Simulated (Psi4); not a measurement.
# One shape, several levels: Na2F2 ((NaF)2 ring)

Wanted: a comparison of 6 runs (HF/STO-3G, PBE0/def2-SVP, B2PLYP/6-31G*, B3LYP/6-31G*, UDSD-PBEB95/may-cc-pVTZ) of Na2F2 ((NaF)2 ring). 

The calculation is run with Psi4 1.11.

1 further run of the same task is left out (it didn't finish).

## 1. The system as given

Na2F2: 4 atoms, total charge 0, spin state singlet. Geometry: a GFN2-xTB relaxation, a rough one for these elements and not checked as a minimum.

Bond lengths: Na1–F2 1.901 Å, F2–Na3 1.899 Å, Na1–F4 1.902 Å, Na3–F4 1.901 Å. Angles: Na1–F2–Na3 92.2°, F2–Na1–F4 87.8°, F2–Na3–F4 87.9°, Na1–F4–Na3 92.1°.

## 2. Energy and gradient at HF/STO-3G (run 1)

The input, input.json:

```json
{
 "schema_name": "qcschema_input",
 "schema_version": 1,
 "molecule": {
  "schema_name": "qcschema_molecule",
  "schema_version": 2,
  "symbols": ["Na", "F", "Na", "F"],
  "geometry": [-0.03327808, -2.4177156, 0.92229973, -1.83496186, 0.62325057, 1.56503338, 0.03178519, 2.41610934, -0.92080685, 1.83645475, -0.62164431, -1.56654516],
  "molecular_charge": 0,
  "molecular_multiplicity": 1,
  "fix_symmetry": "c1",
  "fix_com": true,
  "fix_orientation": true
 },
 "driver": "gradient",
 "model": {
  "method": "scf",
  "basis": "STO-3G"
 },
 "keywords": {
  "puream": true,
  "e_convergence": 1e-09,
  "d_convergence": 1e-08,
  "scf_type": "pk"
 }
}
```

Command:

```
$ psi4 --qcschema input.json -n 1 --memory 1600MB
```

stdout:

```text
[...]
  Running in c1 symmetry.
[...]
  Nuclear repulsion =  149.893325599997354
[...]
  Multiplicity = 1
[...]
  Nalpha       = 20
  Nbeta        = 20
[...]
    Number of basis functions: 28
[...]
   @RHF iter   1:  -515.74269708649990   -2.25628e+00   1.28143e-02 ADIIS/DIIS
[...]
   @RHF iter   9:  -515.85568325558154   -6.82121e-13   3.59577e-09 DIIS
[...]
    Orbital Energies [Eh]
    ---------------------
    Doubly Occupied:
       1A    -40.104323     2A    -40.103665     3A    -25.482007
       4A    -25.481442     5A     -2.676588     6A     -2.675883
       7A     -1.343318     8A     -1.341200     9A     -1.332169
      10A     -1.330904    11A     -1.330298    12A     -1.327454
      13A     -1.140252    14A     -1.131536    15A     -0.219357
      16A     -0.200093    17A     -0.194400    18A     -0.181613
      19A     -0.179697    20A     -0.153137
[...]
  @RHF Final Energy:  -515.85568325558154
   => Energetics <=
    Nuclear Repulsion Energy =            149.8933255999973539
    One-Electron Energy =               -1035.6393472318466138
    Two-Electron Energy =                 369.8903383762677777
    Total Energy =                       -515.8556832555815390
[...]
 Multipole Moments:
 ------------------------------------------------------------------------------------
     Multipole            Electronic (a.u.)      Nuclear  (a.u.)        Total (a.u.)
 ------------------------------------------------------------------------------------
 L = 1.  Multiply by 2.5417464519 to convert [e a0] to [Debye]
 Dipole X            :          0.0005260           -0.0029858           -0.0024598
 Dipole Y            :          0.0000192           -0.0032125           -0.0031933
 Dipole Z            :         -0.0000157            0.0028157            0.0027999
 Magnitude           :                                                    0.0049079
[...]
  -Total Gradient:
     Atom            X                  Y                   Z
    ------   -----------------  -----------------  -----------------
       1       -0.000678709027    -0.039124012386     0.015052922862
       2       -0.013284978619     0.004939466247     0.011184919796
       3        0.000233733902     0.038581012092    -0.014444871508
       4        0.013729953744    -0.004396465951    -0.011792971151
[...]
```

The result, in JSON:

```text
{
 "driver": "gradient",
 "model": {
  "method": "scf",
  "basis": "STO-3G"
 },
 "success": true,
 "return_result": [-0.0006787090269628412, -0.03912401238582627, 0.015052922862170276, -0.013284978619027249, 0.004939466247451729, 0.01118491979577324, 0.00023373390183543952, 0.038581012091686906, -0.014444871508303148, 0.013729953744395673, -0.0043964659513040585, -0.011792971150643455],
 "properties": {
  "calcinfo_nbasis": 28,
  "calcinfo_nmo": 28,
  "calcinfo_nalpha": 20,
  "calcinfo_nbeta": 20,
  "calcinfo_natom": 4,
  "nuclear_repulsion_energy": 149.89332559999735,
  "return_energy": -515.8556832555815,
  "return_gradient": [-0.0006787090269628412, -0.03912401238582627, 0.015052922862170276, -0.013284978619027249, 0.004939466247451729, 0.01118491979577324, 0.00023373390183543952, 0.038581012091686906, -0.014444871508303148, 0.013729953744395673, -0.0043964659513040585, -0.011792971150643455],
  "scf_one_electron_energy": -1035.6393472318466,
  "scf_two_electron_energy": 369.8903383762678,
  "scf_dipole_moment": [-0.0024598019542833027, -0.0031933205792209485, 0.0027999252307813194],
  "scf_total_energy": -515.8556832555815,
  "scf_total_gradient": [-0.0006787090269628412, -0.03912401238582627, 0.015052922862170276, -0.013284978619027249, 0.004939466247451729, 0.01118491979577324, 0.00023373390183543952, 0.038581012091686906, -0.014444871508303148, 0.013729953744395673, -0.0043964659513040585, -0.011792971150643455],
  "scf_iterations": 9
 }
}
```

It took 1.4 s on 1 thread of Intel Xeon 6975P-C (Granite Rapids), shared host; peak memory 0.19 GiB.

## 3. The energy at PBE0/def2-SVP (run 2)

The input, job.py:

```python
import psi4

psi4.set_memory('1600 MB')
psi4.set_num_threads(1)
psi4.set_output_file('run.log', False)

m = psi4.geometry("""
0 1
Na
F 1 1.901113
Na 2 1.899038 1 92.18259
F 3 1.900752 2 87.90063 1 -0.01212
symmetry c1
no_reorient
no_com
""")

psi4.set_options({
    'basis': 'def2-SVP',
    'puream': True,
    'e_convergence': 1e-09,
    'd_convergence': 1e-08,
    'scf_type': 'pk',
    'dft_radial_points': 99,
    'dft_spherical_points': 590,
})

E, wfn = psi4.energy("pbe0", return_wfn=True)
psi4.oeprop(wfn, "MAYER_INDICES", "QUADRUPOLE", "DIPOLE", title="PBE0")
print('E =', round(E, 9))
```

Command:

```
$ python job.py
```

run.log:

```text
[...]
  Running in c1 symmetry.
[...]
  Nuclear repulsion =  149.893313546324890
[...]
  Multiplicity = 1
[...]
  Nalpha       = 20
  Nbeta        = 20
[...]
    Number of basis functions: 58
[...]
   @RKS iter   1:  -523.50761478318088   -5.78883e-01   1.42055e-02 DIIS/ADIIS
[...]
   @RKS iter   9:  -523.74979617630709   -3.29692e-12   2.75929e-09 DIIS
[...]
    Orbital Energies [Eh]
    ---------------------
    Doubly Occupied:
       1A    -38.484522     2A    -38.484008     3A    -24.588978
       4A    -24.588868     5A     -2.192087     6A     -2.191319
       7A     -1.120965     8A     -1.114256     9A     -1.106810
      10A     -1.106020    11A     -1.103416    12A     -1.102700
      13A     -0.978287    14A     -0.973280    15A     -0.295381
      16A     -0.293046    17A     -0.283786    18A     -0.281711
      19A     -0.271585    20A     -0.259603
[...]
  @RKS Final Energy:  -523.74979617630709
   => Energetics <=
    Nuclear Repulsion Energy =            149.8933135463248902
    One-Electron Energy =               -1038.8850385366604314
    Two-Electron Energy =                 402.8802662868486095
    DFT Exchange-Correlation Energy =     -37.6383374728201048
    Empirical Dispersion Energy =           0.0000000000000000
    VV10 Nonlocal Energy =                  0.0000000000000000
    Total Energy =                       -523.7497961763070862
[...]
 Multipole Moments:
 ------------------------------------------------------------------------------------
     Multipole            Electronic (a.u.)      Nuclear  (a.u.)        Total (a.u.)
 ------------------------------------------------------------------------------------
 L = 1.  Multiply by 2.5417464519 to convert [e a0] to [Debye]
 Dipole X            :          0.0005625            0.0000375            0.0006001
 Dipole Y            :          0.0040246            0.0002578            0.0042824
 Dipole Z            :         -0.0008928           -0.0000339           -0.0009267
 Magnitude           :                                                    0.0044224
 L = 2.  Multiply by 1.3450342976 to convert [e a0^2] to [Debye ang]
 Quadrupole XX       :        -14.9371826            0.0000040          -14.9371785
 Quadrupole XY       :         -0.0133736            0.0122806           -0.0010930
[...]
```

The script printed:

```text
E = -523.749796176
```

Wall time 4.8 s (1 thread of Intel Xeon 6975P-C (Granite Rapids), shared host); peak memory 0.54 GiB.

Run 3 isn't shown in full; the table further down has it.

## 4. Energy and gradient at B3LYP/6-31G(d) (spherical functions) (run 4)

The input, job.inp:

```
memory 1600 mb

molecule mol {
  Na    -0.03327808    -2.41771560     0.92229973
  F     -1.83496186     0.62325057     1.56503338
  Na     0.03178519     2.41610934    -0.92080685
  F      1.83645475    -0.62164431    -1.56654516
  units au
  symmetry c1
}

set {
  basis                6-31G*
  puream               true
  e_convergence        1e-09
  d_convergence        1e-08
  scf_type             pk
  dft_radial_points    99
  dft_spherical_points 590
}

result, w = gradient('b3lyp', return_wfn=True)
oeprop(w, 'QUADRUPOLE', 'MULLIKEN_CHARGES', 'DIPOLE')
```

Command:

```
$ psi4 -n 1 job.inp job.out
```

job.out:

```text
[...]
  Running in c1 symmetry.
[...]
  Nuclear repulsion =  149.893325599997354
[...]
  Multiplicity = 1
[...]
  Nalpha       = 20
  Nbeta        = 20
[...]
    Number of basis functions: 64
[...]
   @RKS iter   1:  -524.13472866121833   -6.03659e-01   1.38356e-02 DIIS/ADIIS
[...]
   @RKS iter  10:  -524.41204680876581   -1.81899e-12   2.68764e-09 DIIS
[...]
  @RKS Final Energy:  -524.41204680876581
   => Energetics <=
    Nuclear Repulsion Energy =            149.8933255999973539
    One-Electron Energy =               -1039.2595992499191198
    Two-Electron Energy =                 405.4468667188606901
    DFT Exchange-Correlation Energy =     -40.4926398777046614
    Empirical Dispersion Energy =           0.0000000000000000
    VV10 Nonlocal Energy =                  0.0000000000000000
    Total Energy =                       -524.4120468087658082
[...]
  -Total Gradient:
     Atom            X                  Y                   Z
    ------   -----------------  -----------------  -----------------
       1        0.000315358835     0.029334919263    -0.011106440412
       2        0.031757222872    -0.010448627807    -0.027208299025
       3       -0.000601582546    -0.029720986853     0.011530648599
       4       -0.031474195893     0.010834064040     0.026783810558
[...]
 Multipole Moments:
 ------------------------------------------------------------------------------------
     Multipole            Electronic (a.u.)      Nuclear  (a.u.)        Total (a.u.)
 ------------------------------------------------------------------------------------
 L = 1.  Multiply by 2.5417464519 to convert [e a0] to [Debye]
 Dipole X            :         -0.0020728           -0.0001475           -0.0022203
 Dipole Y            :         -0.0026868           -0.0001587           -0.0028455
 Dipole Z            :          0.0022636            0.0001485            0.0024121
 Magnitude           :                                                    0.0043410
 L = 2.  Multiply by 1.3450342976 to convert [e a0^2] to [Debye ang]
 Quadrupole XX       :        -80.6758076           60.6801545          -19.9956531
 Quadrupole XY       :         20.6930918          -18.8375766            1.8555153
[...]
  Mulliken Charges: (a.u.)
   Center  Symbol    Alpha    Beta     Spin     Total
       1    NA     5.22442  5.22442  0.00000  0.55116
       2     F     4.77568  4.77568  0.00000 -0.55137
       3    NA     5.22432  5.22432  0.00000  0.55137
       4     F     4.77558  4.77558  0.00000 -0.55116
   Total alpha = 20.00000, Total beta = 20.00000, Total charge = -0.00000
    Psi4 run time: 0:00:06.40
```

Run time: 7.5 s. Hardware: 1 thread of Intel Xeon 6975P-C (Granite Rapids), shared host; peak memory 0.6 GiB.

Run 5 isn't shown in full; the table further down has it.

## 5. The energy at UDSD-PBEB95/may-cc-pVTZ (density fitting, density fitting for correlation) (run 6)

The input, f2na2.in:

```
memory 1600 MB

molecule mol {
  0 1
  Na
  F 1 1.901113
  Na 2 1.899038 1 92.18259
  F 3 1.900752 2 87.90063 1 -0.01212
  symmetry c1
  no_reorient
  no_com
}

set basis may-cc-pVTZ
set reference uks
set scf_type df
set freeze_core true

e_tot, wfn = energy('dsd-pbeb95', return_wfn=True)
```

Command:

```
$ psi4 -n 1 f2na2.in f2na2.out
```

f2na2.out:

```text
[...]
  Running in c1 symmetry.
[...]
  Nuclear repulsion =  149.893313546324890
[...]
  Multiplicity = 1
[...]
  Nalpha       = 20
  Nbeta        = 20
[...]
    Number of basis functions: 144
[...]
   @DF-UKS iter   1:  -523.36499806332472   -9.79988e-01   5.98568e-03 DIIS/ADIIS
[...]
   @DF-UKS iter   9:  -523.61409308814552   -3.11729e-10   8.19172e-07 DIIS
[...]
   @S^2 Observed:                7.105427358E-15
[...]
    Orbital Energies [Eh]
    ---------------------
    Alpha Occupied:
       1A    -39.612152     2A    -39.611673     3A    -25.480155
       4A    -25.480068     5A     -2.499436     6A     -2.498684
       7A     -1.327840     8A     -1.320812     9A     -1.305217
      10A     -1.304396    11A     -1.303489    12A     -1.302451
      13A     -1.213679    14A     -1.209433    15A     -0.425911
      16A     -0.415998    17A     -0.407059    18A     -0.406939
      19A     -0.394944    20A     -0.386000
    Alpha Virtual:
      21A     -0.013015    22A     -0.003781    23A      0.004172
      24A      0.011659    25A      0.015982    26A      0.019667
[...]
  @DF-UKS Final Energy:  -523.61409308814552
   => Energetics <=
    Nuclear Repulsion Energy =            149.8933135463248902
    One-Electron Energy =               -1039.7719112799745744
    Two-Electron Energy =                 382.1130690163100780
    DFT Exchange-Correlation Energy =     -15.8485643708058923
    Empirical Dispersion Energy =           0.0000000000000000
    VV10 Nonlocal Energy =                  0.0000000000000000
    Total Energy =                       -523.6140930881455233
[...]
 Multipole Moments:
 ------------------------------------------------------------------------------------
     Multipole            Electronic (a.u.)      Nuclear  (a.u.)        Total (a.u.)
 ------------------------------------------------------------------------------------
 L = 1.  Multiply by 2.5417464519 to convert [e a0] to [Debye]
 Dipole X            :          0.0005965            0.0000375            0.0006340
 Dipole Y            :          0.0042063            0.0002578            0.0044641
 Dipole Z            :         -0.0006062           -0.0000339           -0.0006401
 Magnitude           :                                                    0.0045541
[...]
```

Wall time 15 s (1 thread of Intel Xeon 6975P-C (Granite Rapids), shared host); peak memory 1.3 GiB.

## 6. Overview of the runs

```csv
run,level,task,integration grid,energy (Eh),dipole moment (D),HOMO energy (eV),LUMO energy (eV),wall time
1,HF/STO-3G,gradient,–,-515.855683,0.01,-4.17,14.24,1.4 s
2,PBE0/def2-SVP,energy,99 radial × 590 angular,-523.749796,0.01,-7.06,-0.47,4.8 s
3,"B2PLYP/6-31G* (density fitting for correlation, spherical functions)",energy,99 radial × 590 angular,-524.005077,–,-8.86,-0.08,4.8 s
4,B3LYP/6-31G* (spherical functions),gradient,99 radial × 590 angular,-524.412047,0.01,-6.58,-0.80,7.5 s
5,B3LYP/6-31G* (Cartesian functions),energy,99 radial × 590 angular,-524.413581,0.01,-6.57,-0.81,6.3 s
6,"UDSD-PBEB95/may-cc-pVTZ (density fitting, density fitting for correlation)",energy,75 radial × 302 angular,-523.852576,–,-10.50,-0.35,15 s
```

## 7. What came out

| quantity | value |
| --- | --- |
| run 6: total energy | -523.85258 Eh |
| run 6: HOMO energy (SCF part's orbitals) | -10.50 eV |
| run 6: LUMO energy (SCF part's orbitals) | -0.35 eV |
| run 6: HOMO–LUMO gap (SCF part's orbitals) | 10.15 eV |

What this shows: The HOMO–LUMO gap runs from 5.77 eV (B3LYP/6-31G*) to 18.40 eV (HF/STO-3G). The two ends differ in method and basis. Totals of different functionals can't be ranked against each other. In run 1 the basis is minimal, so the values are rough. All runs together took 40 s, the longest 15 s.
